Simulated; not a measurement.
# Monolayer of WS2, 3 atoms, biaxial strain +2.0 %

Aim: the perfect cell at several levels of theory (PBEsol, HSE06 and r²SCAN), as the reference that defects and stacks are counted from.

Method: density functional theory, PAW datasets, plane waves.

### Step 1. The starting cell

3 atoms (1 W, 2 S); a = 3.208 Å, b = 3.208 Å, c = 18.000 Å, α = 90.00°, β = 90.00°, γ = 120.00°.

Steps to follow: (2) PBEsol relaxation at a 9×9×1 mesh, on 7 threads of Arm Neoverse-V2; (3) HSE06 single point at a 6×6×1 mesh, on 7 threads of Arm Neoverse-V2; (4) r²SCAN single point at a 6×6×1 mesh, on 7 threads of Arm Neoverse-V2.

### Step 2. PBEsol relaxation in the fixed cell

Contents of in.yaml:

```yaml
crystal:
  lattice:
    - [3.208243, 0.000000, 0.000000]
    - [-1.604122, 2.778420, 0.000000]
    - [0.000000, 0.000000, 18.000000]
  atoms:
    - { symbol: W, position: [0.333333, 0.666667, 0.500000] }
    - { symbol: S, position: [0.666667, 0.333333, 0.587062] }
    - { symbol: S, position: [0.666667, 0.333333, 0.412938] }
kpoints:
  mp_grid: { grid: [9, 9, 1] }
hamiltonian:
  xc: pbesol
scf:
  occupations: { method: fermi_dirac, width: 0.01 }
relax:
  f_tol: 0.03
  max_steps: 80
  escape_saddle: false
  adjacent_minimum: "off"
output:
  forces: true
  eigenvalues: true
  populations: true
```

On the command line:

```console
> dft run in.yaml --threads 7 --pin off --max-ram 13300MiB --runs-dir r --events-out ev --progress --plain
```

Only the run's report was kept, not its log:

| item | value |
| --- | --- |
| plane waves | 3169 |
| k points | 12 |
| bands | 17 |
| electrons | 26 |
| SCF iterations of the last step | 4 |
| free energy (eV) | -12029.0166 |
| E at zero smearing (eV) | -12029.0166 |
| Fermi energy (eV) | 0.641 |
| largest force (eV/Å) | 0.003 on atom 2 |

Run time: 1.9 s. Hardware: 7 threads of Arm Neoverse-V2, shared host; peak memory 0.64 GiB.

The walk:

```
accepted step  energy change (eV)  largest force component (eV/Å)  SCF cycles
            1               0.000                           0.440           6
            2              -0.006                           0.290           5
            3              -0.010                           0.003           5
            4              -0.010                           0.003           4
```

Spacing of the frontier levels at a 9×9×1 mesh: 1.52 eV (-0.117 to 1.405 eV).

The top filled level lies 5.69 eV and the lowest empty level 4.17 eV below the vacuum level.

### Step 3. Single point with HSE06

Contents of in.yaml:

```yaml
crystal:
  lattice:
    - [3.208243, 0.000000, 0.000000]
    - [-1.604122, 2.778420, 0.000000]
    - [0.000000, 0.000000, 18.000000]
  atoms:
    - { symbol: W, position: [0.333333, 0.666667, 0.500000] }
    - { symbol: S, position: [0.666667, 0.333333, 0.585802] }
    - { symbol: S, position: [0.666667, 0.333333, 0.414198] }
kpoints:
  mp_grid: { grid: [6, 6, 1] }
hamiltonian:
  xc: hse06
scf:
  occupations: { method: fermi_dirac, width: 0.01 }
output:
  forces: true
  eigenvalues: true
  populations: true
  eigenstates: { kpoints: [[0, 0, 0]], e_range: [-4.0, 4.0], localisation: true }
```

On the command line:

```console
> dft run in.yaml --threads 7 --pin off --max-ram 13300MiB --runs-dir r --events-out ev --progress --plain
```

The log of this run was not kept. Its report gave:

```csv
item,value
plane waves,3169
k points,7
bands,17
electrons,26
SCF iterations,16
outer exchange loops,2
free energy (eV),-12193.4441
E at zero smearing (eV),-12193.4441
Fermi energy (eV),0.549
largest force (eV/Å),0.073 on atom 2
```

Wall time 9.2 s (7 threads of Arm Neoverse-V2, shared host); peak memory 1.7 GiB.

Spacing of the frontier levels at a 6×6×1 mesh: 2.02 eV (-0.457 to 1.562 eV).

Forces by HSE06 reach 0.07 eV/Å at most on these atoms (on S2).

Planar mean of the electrostatic potential energy along c, from the vacuum level:

```csv
z (Å),v (eV)
0.00,0.00
0.29,0.00
0.58,0.00
0.86,0.00
1.15,0.00
1.58,0.00
1.87,0.00
2.16,0.00
2.45,0.00
2.74,0.00
3.02,0.00
3.31,0.00
3.60,0.00
3.89,0.00
4.18,0.00
4.61,-0.01
4.90,-0.02
5.18,-0.04
5.47,-0.09
5.76,-0.23
6.05,-0.58
6.34,-1.46
6.62,-3.72
6.91,-8.53
7.20,-12.29
7.63,-13.71
7.92,-13.14
8.21,-13.14
8.50,-17.50
8.78,-22.05
9.07,-23.12
9.36,-20.07
9.65,-14.92
9.94,-12.69
10.22,-13.60
10.66,-13.12
10.94,-10.80
11.23,-5.91
11.52,-2.31
11.81,-0.92
12.10,-0.36
12.38,-0.14
12.67,-0.06
12.96,-0.02
13.25,-0.01
13.68,0.00
13.97,0.00
14.26,0.00
14.54,0.00
14.83,0.00
15.12,0.00
15.41,0.00
15.70,0.00
15.98,0.00
16.27,0.00
16.70,0.00
16.99,0.00
17.28,0.00
17.57,0.00
17.86,0.00
```

The top filled level lies 6.07 eV and the lowest empty level 4.05 eV below the vacuum level.

### Step 4. r²SCAN on the same atoms

in.yaml: that of step 3 with these lines changed.

```diff
@@ -12,3 +12,3 @@
 hamiltonian:
-  xc: hse06
+  xc: r2scan
 scf:
```

On the command line:

```console
> dft run in.yaml --threads 7 --pin off --max-ram 13300MiB --runs-dir r --events-out ev --progress --plain
```

From the report of the run (the log itself wasn't saved):

```csv
item,value
plane waves,4043
k points,7
bands,17
electrons,26
SCF iterations,7
free energy (eV),-12211.6028
E at zero smearing (eV),-12211.6028
Fermi energy (eV),0.591
largest force (eV/Å),0.123 on atom 2
```

Run time: 1.3 s. Hardware: 7 threads of Arm Neoverse-V2, shared host; peak memory 0.83 GiB.

At a 6×6×1 mesh the filled levels end at -0.219 eV and the empty ones begin at 1.408 eV, a spacing of 1.63 eV.

The largest force by r²SCAN is 0.12 eV/Å, on S2: the geometry is not this level's minimum.

The top filled level lies 5.83 eV and the lowest empty level 4.20 eV below the vacuum level.

### Step 5. Results

| level | time | k points | top filled to lowest empty (eV) | top filled below vacuum (eV) | energy (eV/atom) |
| --- | --- | --- | --- | --- | --- |
| PBEsol, relaxation | 1.9 s (7 CPU threads) | 9×9×1 | 1.52 | 5.69 | -4009.6722 |
| HSE06 | 9.2 s (7 CPU threads) | 6×6×1 | 2.02 | 6.07 | -4064.4814 |
| r²SCAN | 1.3 s (7 CPU threads) | 6×6×1 | 1.63 | 5.83 | -4070.5343 |

| quantity | value |
| --- | --- |
| relaxation | 4 recorded steps, 0.01 eV gained |
| largest shift | 0.02 Å (S3 and others alike) |

**Reading.** Relaxation gains 0.01 eV, with shifts up to 0.02 Å (S3 and others alike). At the same k points, r²SCAN gives a spacing 0.39 eV smaller than the 2.02 eV of HSE06. The relaxation ran on other k points, so part of any difference from the later rows can come from the mesh. No spin–orbit coupling is included; with elements this heavy it would shift the edges.
